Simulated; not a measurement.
# H9N3Si2: molecular dynamics

Purpose: to follow the molecule's vibrations and see whether its bonds hold. The start is relaxed first. Runs: 250 steps of 0.5 fs at constant energy, with velocities drawn for 100 K; 250 steps of 0.5 fs at constant energy, with velocities drawn for 400 K. SMILES of the start: N[Si](N)(N)[SiH3].

All numbers below are computed with an electronic-structure code (RKS PBE0-D4/6-31G).

## (1) The structure to begin with

Bond lengths: Si1–Si2 2.220 Å, Si2–H3 1.460 Å, Si2–H4 1.460 Å, Si2–H5 1.460 Å, Si1–N6 1.820 Å, N6–H7 1.060 Å, N6–H8 1.060 Å, Si1–N9 1.819 Å, N9–H10 1.060 Å, N9–H11 1.060 Å, Si1–N12 1.819 Å, N12–H13 1.060 Å, N12–H14 1.060 Å. Angles (14 of 21 angles, heavy atoms first): Si2–Si1–N6 109.5°, Si2–Si1–N9 109.5°, Si2–Si1–N12 109.5°, N6–Si1–N9 109.5°, N6–Si1–N12 109.5°, N9–Si1–N12 109.5°, Si1–Si2–H3 109.5°, Si1–Si2–H4 109.5°, Si1–Si2–H5 109.5°, Si1–N6–H7 120.0°, Si1–N6–H8 120.0°, Si1–N9–H10 120.0°, Si1–N9–H11 120.0°, Si1–N12–H13 120.0°.

Structure file:

```xyz
14

Si    0.0000    0.0000    0.0000
Si    0.0000    0.0000    2.2200
H    -1.3148   -0.4067    2.7074
H     1.0096   -0.9353    2.7074
H     0.3052    1.3420    2.7074
N     1.7163    0.0000   -0.6061
H     2.2145   -0.9180   -0.7868
H     2.2175    0.9180   -0.7783
N    -0.8572    1.4851   -0.6061
H    -1.8773    1.4300   -0.8888
H    -0.3367    2.4058   -0.6766
N    -0.8572   -1.4851   -0.6061
H    -1.3922   -2.1014    0.0704
H    -0.8219   -1.7344   -1.6357
```

## (2) Preparing the start

Input file input.yaml:

```yaml
crystal:
  periodic: [false, false, false]
  atoms:
    - { symbol: Si, position_ang: [0.0, 0.0, 0.0] }
    - { symbol: Si, position_ang: [0.0, 0.0, 2.22] }
    - { symbol: H, position_ang: [-1.3148, -0.4067, 2.7074] }
    - { symbol: H, position_ang: [1.0096, -0.9353, 2.7074] }
    - { symbol: H, position_ang: [0.3052, 1.342, 2.7074] }
    - { symbol: "N", position_ang: [1.7163, 0.0, -0.6061] }
    - { symbol: H, position_ang: [2.2145, -0.918, -0.7868] }
    - { symbol: H, position_ang: [2.2175, 0.918, -0.7783] }
    - { symbol: "N", position_ang: [-0.8572, 1.4851, -0.6061] }
    - { symbol: H, position_ang: [-1.8773, 1.43, -0.8888] }
    - { symbol: H, position_ang: [-0.3367, 2.4058, -0.6766] }
    - { symbol: "N", position_ang: [-0.8572, -1.4851, -0.6061] }
    - { symbol: H, position_ang: [-1.3922, -2.1014, 0.0704] }
    - { symbol: H, position_ang: [-0.8219, -1.7344, -1.6357] }
basis:
  gaussian: { orbitals: "6-31G" }
hamiltonian:
  xc: pbe0
  dispersion: d4
relax:
  f_tol: 0.02
  max_steps: 40
```

Started as:

```sh
$ dft run input.yaml --threads 1 --pin off --max-ram 2048MiB --backend cpu --events-out ev --progress --plain --runs-dir out
```

The program printed (excerpt; [...] marks lines left out):

```text
Warning: RAYON_NUM_THREADS=1 ignored (pool sized by the plan → 1); use --threads N
[...]
Functional definition: PBE0
[...]
1025 factors; integrals over basis functions are off by at most 1.7e-4 eV
[...]
mean field -20357.08794261 eV, -748.1091833612 hartree, gradient 6.6e-5 eV, S^2 0.000000; 0 other end points of the search recorded, 0 dependent functions left out
[...]
reference -20357.08797283 eV, -748.1091844718 hartree; 29, 29 occupied and 42, 42 virtual orbitals, 1025 factors
relax step   1: F+E_penalty+E_count = -20357.36916410 eV  Δ(F+E_penalty+E_count) = +0.000e0 eV  max|allowed force component| = 2.898e0 eV/Å  Δτ_max = 0.0000 Å  (23 SCF iters, accepted)
[...]
relax step   4: F+E_penalty+E_count = -20358.20058462 eV  Δ(F+E_penalty+E_count) = -4.139e-2 eV  max|allowed force component| = 2.755e-1 eV/Å  Δτ_max = 0.2000 Å  (26 SCF iters, accepted)
[...]
relax step   7: F+E_penalty+E_count = -20358.29687710 eV  Δ(F+E_penalty+E_count) = -2.949e-2 eV  max|allowed force component| = 8.205e-2 eV/Å  Δτ_max = 0.2000 Å  (25 SCF iters, accepted)
[...]
relax step  10: F+E_penalty+E_count = -20358.30941997 eV  Δ(F+E_penalty+E_count) = -2.889e-3 eV  max|allowed force component| = 2.128e-1 eV/Å  Δτ_max = 0.0975 Å  (23 SCF iters, accepted)
[...]
relax step  12: F+E_penalty+E_count = -20358.31305398 eV  Δ(F+E_penalty+E_count) = -1.869e-4 eV  max|allowed force component| = 3.411e-2 eV/Å  Δτ_max = 0.0165 Å  (24 SCF iters, accepted)
[...]
reference -20358.03153218 eV, -748.1438596384 hartree; 29, 29 occupied and 42, 42 virtual orbitals, 1025 factors
Total energy: -20358.31320337 eV, -748.1542108634 hartree
Atom 0 at    -0.009513     0.018796    -0.063874 Å, force     0.000581     0.002575     0.000762 eV/Å
Atom 1 at     0.030063    -0.138842     2.295934 Å, force     0.000822     0.000321     0.000719 eV/Å
Atom 2 at    -1.309057    -0.545137     2.854456 Å, force    -0.000226    -0.000092     0.000522 eV/Å
Atom 3 at     1.038399    -1.160042     2.765510 Å, force     0.000306    -0.000276    -0.001086 eV/Å
Atom 4 at     0.409507     1.179801     2.915370 Å, force    -0.001244     0.000212     0.000200 eV/Å
Atom 5 at     1.683216     0.168895    -0.520931 Å, force    -0.001017    -0.002536    -0.005282 eV/Å
Atom 6 at     2.436024    -0.190252     0.043388 Å, force     0.000561     0.000603     0.001114 eV/Å
Atom 7 at     1.958396     0.463673    -1.445571 Å, force     0.002276     0.001879     0.002211 eV/Å
Atom 8 at    -0.756330     1.406545    -0.839544 Å, force    -0.003830    -0.003368     0.001613 eV/Å
Atom 9 at    -1.743009     1.431945    -1.036731 Å, force     0.000628     0.001996    -0.001129 eV/Å
Atom 10 at    -0.270309     2.280076    -0.957435 Å, force     0.001605    -0.001756    -0.000424 eV/Å
Atom 11 at    -0.992379    -1.337659    -0.601674 Å, force    -0.000346    -0.003111     0.001023 eV/Å
Atom 12 at    -1.196164    -2.131332    -0.016350 Å, force    -0.000418     0.002180    -0.001768 eV/Å
Atom 13 at    -1.273044    -1.446466    -1.564447 Å, force     0.000302     0.001371     0.001524 eV/Å
Dipole moment:     0.009229    -0.019750    -0.333362 e Å
```

Wall time 67 s (1 thread of Arm Neoverse V1, shared host); peak memory 0.17 GiB.

Step by step:

```csv
step,energy from step 1 (eV),largest force component (eV/Å)
1,0.0000,2.8982
2,-0.6954,1.2153
3,-0.7900,0.2708
4,-0.8314,0.2755
5,-0.8745,0.3065
6,-0.8982,0.1905
7,-0.9277,0.0820
8x,-0.9120,0.7767
9,-0.9374,0.0662
10,-0.9403,0.2128
11,-0.9437,0.0411
12,-0.9439,0.0341
13,-0.9440,0.0053
```

Step 1 is the start. 1 step was tried and not accepted (8; marked x where the table lists them).

After: Bond lengths: Si1–Si2 2.365 Å, Si2–H3 1.507 Å, Si2–H4 1.510 Å, Si2–H5 1.505 Å, Si1–N6 1.760 Å, N6–H7 1.007 Å, N6–H8 1.009 Å, Si1–N9 1.756 Å, N9–H10 1.007 Å, N9–H11 1.007 Å, Si1–N12 1.759 Å, N12–H13 1.007 Å, N12–H14 1.009 Å. Angles (14 of 21 angles, heavy atoms first): Si2–Si1–N6 104.4°, Si2–Si1–N9 120.0°, Si2–Si1–N12 105.2°, N6–Si1–N9 103.1°, N6–Si1–N12 121.6°, N9–Si1–N12 103.7°, Si1–Si2–H3 111.9°, Si1–Si2–H4 111.5°, Si1–Si2–H5 110.9°, Si1–N6–H7 122.9°, Si1–N6–H8 121.7°, Si1–N9–H10 121.6°, Si1–N9–H11 122.1°, Si1–N12–H13 122.9°.

## (3) Run 1

250 steps of 0.5 fs at constant energy, with velocities drawn for 100 K, from the relaxed start.

Input file input.yaml:

```yaml
crystal:
  periodic: [false, false, false]
  atoms:
    - { symbol: Si, position_ang: [-0.009513, 0.018796, -0.063874] }
    - { symbol: Si, position_ang: [0.030063, -0.138842, 2.295934] }
    - { symbol: H, position_ang: [-1.309057, -0.545137, 2.854456] }
    - { symbol: H, position_ang: [1.038399, -1.160042, 2.76551] }
    - { symbol: H, position_ang: [0.409507, 1.179801, 2.91537] }
    - { symbol: "N", position_ang: [1.683216, 0.168895, -0.520931] }
    - { symbol: H, position_ang: [2.436024, -0.190252, 0.043388] }
    - { symbol: H, position_ang: [1.958396, 0.463673, -1.445571] }
    - { symbol: "N", position_ang: [-0.75633, 1.406545, -0.839544] }
    - { symbol: H, position_ang: [-1.743009, 1.431945, -1.036731] }
    - { symbol: H, position_ang: [-0.270309, 2.280076, -0.957435] }
    - { symbol: "N", position_ang: [-0.992379, -1.337659, -0.601674] }
    - { symbol: H, position_ang: [-1.196164, -2.131332, -0.01635] }
    - { symbol: H, position_ang: [-1.273044, -1.446466, -1.564447] }
basis:
  gaussian: { orbitals: "6-31G" }
hamiltonian:
  xc: pbe0
  dispersion: d4
md:
  timestep: 0.5
  n_steps: 250
  ensemble: nve
  temperature: 100.0
  initial_velocities: maxwell_boltzmann
  seed: 811127
```

Started as:

```sh
$ dft run input.yaml --threads 1 --pin off --max-ram 2048MiB --backend cpu --events-out ev --progress --plain --runs-dir out
```

The program printed (excerpt; [...] marks lines left out):

```text
Warning: RAYON_NUM_THREADS=1 ignored (pool sized by the plan → 1); use --threads N
[...]
Functional definition: PBE0
[...]
1023 factors; integrals over basis functions are off by at most 1.6e-4 eV
[...]
mean field -20358.03149032 eV, -748.1438580998 hartree, gradient 7.0e-5 eV, S^2 0.000000; 0 other end points of the search recorded, 0 dependent functions left out
[...]
reference -20358.03152037 eV, -748.1438592044 hartree; 29, 29 occupied and 42, 42 virtual orbitals, 1023 factors
md step     0: t =     0.00 fs  T =   100.0 K  F+E_penalty+E_count = -20358.31316149 eV  E_kin = 0.155112 eV  conserved = -20358.15804949 eV  (23 SCF iters)
[...]
md step    18: t =     9.00 fs  T =    58.7 K  F+E_penalty+E_count = -20358.24899946 eV  E_kin = 0.091079 eV  conserved = -20358.15792094 eV  (24 SCF iters)
[...]
md step    36: t =    18.00 fs  T =    55.5 K  F+E_penalty+E_count = -20358.24394237 eV  E_kin = 0.086075 eV  conserved = -20358.15786695 eV  (24 SCF iters)
[...]
md step    54: t =    27.00 fs  T =    45.1 K  F+E_penalty+E_count = -20358.22762554 eV  E_kin = 0.069899 eV  conserved = -20358.15772687 eV  (25 SCF iters)
[...]
md step    72: t =    36.00 fs  T =    50.8 K  F+E_penalty+E_count = -20358.23643412 eV  E_kin = 0.078773 eV  conserved = -20358.15766136 eV  (24 SCF iters)
md step    73: t =    36.50 fs  T =    49.3 K  F+E_penalty+E_count = -20358.23392728 eV  E_kin = 0.076424 eV  conserved = -20358.15750301 eV  (25 SCF iters)
md step    74: t =    37.00 fs  T =    47.4 K  F+E_penalty+E_count = -20358.23078238 eV  E_kin = 0.073472 eV  conserved = -20358.15730994 eV  (25 SCF iters)
```

## (4) More of the same log: dynamics from the start

The log, continued (excerpt; [...] marks lines left out):

```text
md step    75: t =    37.50 fs  T =    46.9 K  F+E_penalty+E_count = -20358.22999819 eV  E_kin = 0.072812 eV  conserved = -20358.15718638 eV  (22 SCF iters)
[...]
md step   100: t =    50.00 fs  T =    38.4 K  F+E_penalty+E_count = -20358.21700765 eV  E_kin = 0.059599 eV  conserved = -20358.15740821 eV  (25 SCF iters)
[...]
md step   125: t =    62.50 fs  T =    66.1 K  F+E_penalty+E_count = -20358.26013839 eV  E_kin = 0.102533 eV  conserved = -20358.15760495 eV  (25 SCF iters)
[...]
md step   150: t =    75.00 fs  T =    51.0 K  F+E_penalty+E_count = -20358.23675011 eV  E_kin = 0.079141 eV  conserved = -20358.15760890 eV  (24 SCF iters)
[...]
md step   173: t =    86.50 fs  T =    46.7 K  F+E_penalty+E_count = -20358.22985292 eV  E_kin = 0.072495 eV  conserved = -20358.15735817 eV  (25 SCF iters)
md step   174: t =    87.00 fs  T =    49.5 K  F+E_penalty+E_count = -20358.23440134 eV  E_kin = 0.076852 eV  conserved = -20358.15754891 eV  (25 SCF iters)
```

## (5) More of the same log: dynamics from the start

The log, continued (excerpt; [...] marks lines left out):

```text
md step   175: t =    87.50 fs  T =    51.5 K  F+E_penalty+E_count = -20358.23759421 eV  E_kin = 0.079925 eV  conserved = -20358.15766900 eV  (25 SCF iters)
[...]
md step   194: t =    97.00 fs  T =    48.4 K  F+E_penalty+E_count = -20358.23272138 eV  E_kin = 0.075056 eV  conserved = -20358.15766522 eV  (25 SCF iters)
[...]
md step   213: t =   106.50 fs  T =    42.3 K  F+E_penalty+E_count = -20358.22308594 eV  E_kin = 0.065579 eV  conserved = -20358.15750662 eV  (25 SCF iters)
[...]
md step   232: t =   116.00 fs  T =    42.5 K  F+E_penalty+E_count = -20358.22317858 eV  E_kin = 0.065962 eV  conserved = -20358.15721651 eV  (25 SCF iters)
[...]
md step   249: t =   124.50 fs  T =    47.9 K  F+E_penalty+E_count = -20358.23179743 eV  E_kin = 0.074321 eV  conserved = -20358.15747680 eV  (24 SCF iters)
[...]
Atom 4 at     0.128864     1.174900     3.048191 Å, force     0.024314     0.072762    -0.175849 eV/Å
Atom 5 at     1.703883     0.158504    -0.550066 Å, force     0.087005     0.530408    -0.637280 eV/Å
Atom 6 at     2.468488    -0.174604     0.016288 Å, force    -0.059248    -0.027486    -0.015135 eV/Å
Atom 7 at     1.998223     0.570255    -1.449311 Å, force    -0.394806    -0.515922     0.827686 eV/Å
Atom 8 at    -0.756933     1.397711    -0.844528 Å, force    -0.132485    -0.182984     0.126827 eV/Å
Atom 9 at    -1.762009     1.438608    -0.954729 Å, force     0.269441     0.118261    -0.034380 eV/Å
Atom 10 at    -0.252984     2.256556    -0.991164 Å, force    -0.113007     0.051717    -0.033198 eV/Å
Atom 11 at    -1.013103    -1.333515    -0.604417 Å, force     0.501924     0.106126     1.345206 eV/Å
Atom 12 at    -1.188582    -2.160071    -0.028912 Å, force     0.024799     0.541996    -0.650308 eV/Å
Atom 13 at    -1.470571    -1.250250    -1.482830 Å, force    -0.359813    -0.354560    -0.628245 eV/Å
Dipole moment:    -0.028349     0.097071    -0.289604 e Å
```

Run time: 20 min. Hardware: 1 thread of Arm Neoverse V1, shared host; peak memory 0.17 GiB.

## (6) Frames and traces

The trajectory, every 18 steps (energies from step 0):

```csv
time (fs),T (K),potential energy change (meV/atom),total energy change (meV/atom)
0.0,100,0.0,0.00
9.0,59,4.6,0.01
18.0,55,4.9,0.01
27.0,45,6.1,0.02
36.0,51,5.5,0.03
45.0,38,6.9,0.03
54.0,46,6.0,0.04
63.0,61,4.3,0.04
72.0,49,5.7,0.05
81.0,59,4.6,0.05
90.0,45,6.1,0.06
99.0,44,6.3,0.06
108.0,35,7.3,0.07
117.0,38,6.9,0.07
125.0,38,6.9,0.06
```

time (fs), T (K) and a bar:
```
      0.0        100 ##############################
      5.5         57 ##########
     11.0         35 
     16.5         39 ##
     21.5         61 ############
     27.0         45 #####
     32.5         44 ####
     38.0         49 #######
     43.5         43 ####
     49.0         40 ###
     54.5         44 ####
     60.0         64 #############
     65.0         50 #######
     70.5         57 ##########
     76.0         47 ######
     81.5         59 ###########
     87.0         50 #######
     92.5         60 ############
     98.0         44 ####
    103.5         40 ##
    108.5         39 ##
    114.0         58 ###########
    119.5         62 ############
    125.0         38 ##
```

Maxima of the velocity power spectrum (cm⁻¹, relative height; resolution about 530 cm⁻¹): 400 (100), 1670 (40), 2130 (11), 3740 (56).

## (7) Snapshots as a file

Positions (Å) and forces (eV/Å):

```xyz
14
time_fs=18.0 T=55 dE=0.0692
Si   -0.021    0.035   -0.051    0.155   -0.161   -0.329
Si    0.036   -0.147    2.254    0.336    0.354    0.468
H    -1.235   -0.528    2.919   -0.358   -0.137    0.093
H     1.091   -1.118    2.703    0.069   -0.118    0.000
H     0.444    1.191    2.813   -0.006    0.018    0.064
N     1.676    0.133   -0.487    0.012    0.366   -0.078
H     2.400   -0.238    0.105    0.101   -0.016   -0.099
H     1.986    0.569   -1.347    0.001   -0.183    0.154
N    -0.766    1.409   -0.840   -0.178    0.275   -0.131
H    -1.716    1.381   -1.179    0.023   -0.133    0.105
H    -0.361    2.329   -0.864    0.161    0.009    0.006
N    -0.967   -1.329   -0.581   -0.580   -0.613    0.045
H    -1.282   -2.083    0.018    0.209    0.279    0.018
H    -1.234   -1.477   -1.537    0.053    0.059   -0.316
14
time_fs=35.5 T=50 dE=0.0773
Si   -0.026    0.034   -0.070   -0.141    0.030    0.015
Si    0.051   -0.139    2.270    0.079    0.095   -0.222
H    -1.241   -0.602    2.841   -0.281   -0.082    0.224
H     1.097   -1.162    2.605    0.107   -0.060    0.141
H     0.438    1.176    2.884    0.001   -0.002    0.077
N     1.692    0.148   -0.450    0.095    0.044   -0.583
H     2.396   -0.359    0.073   -0.164    0.230   -0.187
H     1.989    0.502   -1.360    0.024   -0.194    0.477
N    -0.773    1.428   -0.844   -0.201   -0.012   -0.162
H    -1.728    1.373   -1.166    0.085   -0.144    0.076
H    -0.395    2.359   -0.893    0.252   -0.090    0.101
N    -1.000   -1.345   -0.597   -0.018   -0.436    0.242
H    -1.287   -2.074    0.045    0.083    0.290    0.162
H    -1.122   -1.663   -1.543    0.079    0.333   -0.362
14
time_fs=53.5 T=48 dE=0.0805
Si   -0.038    0.030   -0.090    0.364   -0.122    0.496
Si    0.058   -0.135    2.295   -0.187   -0.180    0.040
H    -1.228   -0.640    2.905   -0.029   -0.003   -0.070
H     1.107   -1.139    2.709    0.057   -0.043   -0.076
H     0.399    1.119    3.050    0.009    0.134   -0.166
N     1.690    0.164   -0.468    0.096   -0.112   -0.346
H     2.354   -0.311    0.136   -0.076    0.235   -0.277
H     2.071    0.466   -1.369   -0.330   -0.214    0.619
N    -0.766    1.417   -0.852   -0.182    0.420   -0.229
H    -1.740    1.460   -1.112    0.130   -0.178    0.066
H    -0.285    2.299   -0.921    0.074    0.012   -0.004
N    -0.996   -1.350   -0.607   -0.219   -0.492    0.314
H    -1.395   -2.055    0.006    0.285    0.405    0.066
H    -1.102   -1.612   -1.569    0.009    0.138   -0.433
14
time_fs=71.5 T=52 dE=0.0744
Si   -0.028    0.021   -0.066   -0.359    0.182    0.078
Si    0.050   -0.147    2.315   -0.297   -0.081   -0.374
H    -1.262   -0.662    2.900    0.318    0.129   -0.041
H     1.165   -1.095    2.699   -0.082    0.088    0.082
H     0.349    1.229    2.847   -0.006   -0.073    0.152
N     1.654    0.151   -0.493    0.818    0.526   -0.853
H     2.430   -0.071    0.115   -0.197   -0.069   -0.144
H     1.925    0.485   -1.427   -0.130   -0.339    0.787
N    -0.743    1.431   -0.874   -0.209   -0.395    0.134
H    -1.736    1.465   -1.068    0.217    0.021    0.009
H    -0.247    2.292   -1.027    0.050    0.000    0.061
N    -0.976   -1.347   -0.625   -0.373   -0.321    1.047
H    -1.350   -2.039    0.025    0.299    0.352   -0.392
H    -1.252   -1.493   -1.572   -0.047   -0.021   -0.546
14
time_fs=89.5 T=45 dE=0.0866
Si   -0.030    0.023   -0.038    0.425   -0.331   -0.534
Si    0.034   -0.152    2.302    0.006    0.138    0.697
H    -1.229   -0.664    2.986    0.212    0.037   -0.300
H     1.183   -0.999    2.824   -0.125    0.000   -0.182
H     0.282    1.218    2.896   -0.025   -0.034   -0.070
N     1.667    0.181   -0.536    0.328    0.069   -0.543
H     2.446   -0.105    0.041   -0.144    0.001   -0.039
H     1.942    0.386   -1.510   -0.420   -0.157    0.956
N    -0.723    1.396   -0.871   -0.274    0.010    0.083
H    -1.708    1.483   -1.075    0.220    0.090    0.043
H    -0.150    2.213   -0.997   -0.152    0.149   -0.103
N    -1.001   -1.330   -0.614    0.219   -0.356    1.079
H    -1.131   -2.197   -0.088    0.025    0.625   -0.460
H    -1.256   -1.352   -1.576   -0.295   -0.238   -0.627
14
time_fs=107.0 T=37 dE=0.0981
Si   -0.003    0.007   -0.052   -0.447    0.316    0.107
Si    0.028   -0.136    2.316    0.047   -0.196   -0.294
H    -1.262   -0.776    2.768    0.079    0.086    0.116
H     1.168   -1.047    2.730   -0.095    0.130    0.103
H     0.197    1.222    2.949    0.001   -0.116    0.031
N     1.668    0.194   -0.532    0.819   -0.129   -1.125
H     2.452   -0.214   -0.041   -0.164    0.121    0.040
H     1.883    0.393   -1.524   -0.185   -0.096    0.959
N    -0.727    1.392   -0.859   -0.220   -0.273    0.094
H    -1.726    1.450   -1.006    0.263    0.187   -0.024
H    -0.178    2.219   -1.025   -0.171    0.114   -0.030
N    -1.024   -1.320   -0.608    0.703   -0.261    1.080
H    -0.993   -2.214   -0.116   -0.331    0.420   -0.535
H    -1.377   -1.303   -1.540   -0.299   -0.304   -0.522
14
time_fs=125.0 T=38 dE=0.0963
Si    0.006    0.013   -0.066    0.169   -0.167   -0.169
Si    0.023   -0.134    2.308    0.203    0.005    0.062
H    -1.244   -0.765    2.783   -0.258   -0.142    0.064
H     1.141   -0.991    2.850    0.038   -0.036   -0.082
H     0.129    1.175    3.048    0.024    0.073   -0.176
N     1.704    0.159   -0.550    0.087    0.530   -0.637
H     2.469   -0.175    0.016   -0.059   -0.028   -0.015
H     1.998    0.570   -1.449   -0.395   -0.516    0.828
N    -0.757    1.398   -0.845   -0.133   -0.183    0.127
H    -1.762    1.439   -0.955    0.269    0.118   -0.034
H    -0.253    2.257   -0.991   -0.113    0.052   -0.033
N    -1.013   -1.333   -0.604    0.502    0.106    1.345
H    -1.189   -2.160   -0.029    0.025    0.542   -0.650
H    -1.471   -1.250   -1.483   -0.360   -0.355   -0.628
```

On run 1: The temperature starts at 100 K and averages 51 K in the second half, where it ranges from 34 to 66 K; a mean near half the start is what vibrations about a minimum give, since they share energy equally between motion and strain. The total energy strays from its start by at most 0.08 meV/atom, 1.3 % of the mean kinetic energy, which is good for a step of 0.5 fs. No bond forms or breaks.

## (8) Run 2

250 steps of 0.5 fs at constant energy, with velocities drawn for 400 K, from the relaxed start.

input.yaml: that of step 3 with these lines changed.

```diff
@@ -26,4 +26,4 @@
   ensemble: nve
-  temperature: 100.0
+  temperature: 400.0
   initial_velocities: maxwell_boltzmann
-  seed: 811127
+  seed: 511298
```

Started as:

```sh
$ dft run input.yaml --threads 1 --pin off --max-ram 2048MiB --backend cpu --events-out ev --progress --plain --runs-dir out
```

The program printed (excerpt; [...] marks lines left out):

```text
Warning: RAYON_NUM_THREADS=1 ignored (pool sized by the plan → 1); use --threads N
[...]
Functional definition: PBE0
[...]
1023 factors; integrals over basis functions are off by at most 1.6e-4 eV
[...]
mean field -20358.03149032 eV, -748.1438580998 hartree, gradient 7.0e-5 eV, S^2 0.000000; 0 other end points of the search recorded, 0 dependent functions left out
[...]
reference -20358.03152037 eV, -748.1438592044 hartree; 29, 29 occupied and 42, 42 virtual orbitals, 1023 factors
md step     0: t =     0.00 fs  T =   400.0 K  F+E_penalty+E_count = -20358.31316149 eV  E_kin = 0.620448 eV  conserved = -20357.69271350 eV  (23 SCF iters)
[...]
md step    17: t =     8.50 fs  T =   222.3 K  F+E_penalty+E_count = -20358.03700669 eV  E_kin = 0.344780 eV  conserved = -20357.69222717 eV  (24 SCF iters, 3 dispersion substeps)
[...]
md step    34: t =    17.00 fs  T =   166.7 K  F+E_penalty+E_count = -20357.95022678 eV  E_kin = 0.258589 eV  conserved = -20357.69163768 eV  (24 SCF iters, 3 dispersion substeps)
[...]
md step    51: t =    25.50 fs  T =   149.4 K  F+E_penalty+E_count = -20357.92262692 eV  E_kin = 0.231701 eV  conserved = -20357.69092567 eV  (24 SCF iters, 3 dispersion substeps)
[...]
md step    68: t =    34.00 fs  T =   169.6 K  F+E_penalty+E_count = -20357.95354082 eV  E_kin = 0.263049 eV  conserved = -20357.69049183 eV  (24 SCF iters, 3 dispersion substeps)
md step    69: t =    34.50 fs  T =   181.1 K  F+E_penalty+E_count = -20357.97197466 eV  E_kin = 0.280849 eV  conserved = -20357.69112546 eV  (25 SCF iters, 3 dispersion substeps)
md step    70: t =    35.00 fs  T =   193.2 K  F+E_penalty+E_count = -20357.99142076 eV  E_kin = 0.299658 eV  conserved = -20357.69176281 eV  (24 SCF iters, 3 dispersion substeps)
```

(Continued in part 2 of 2.)
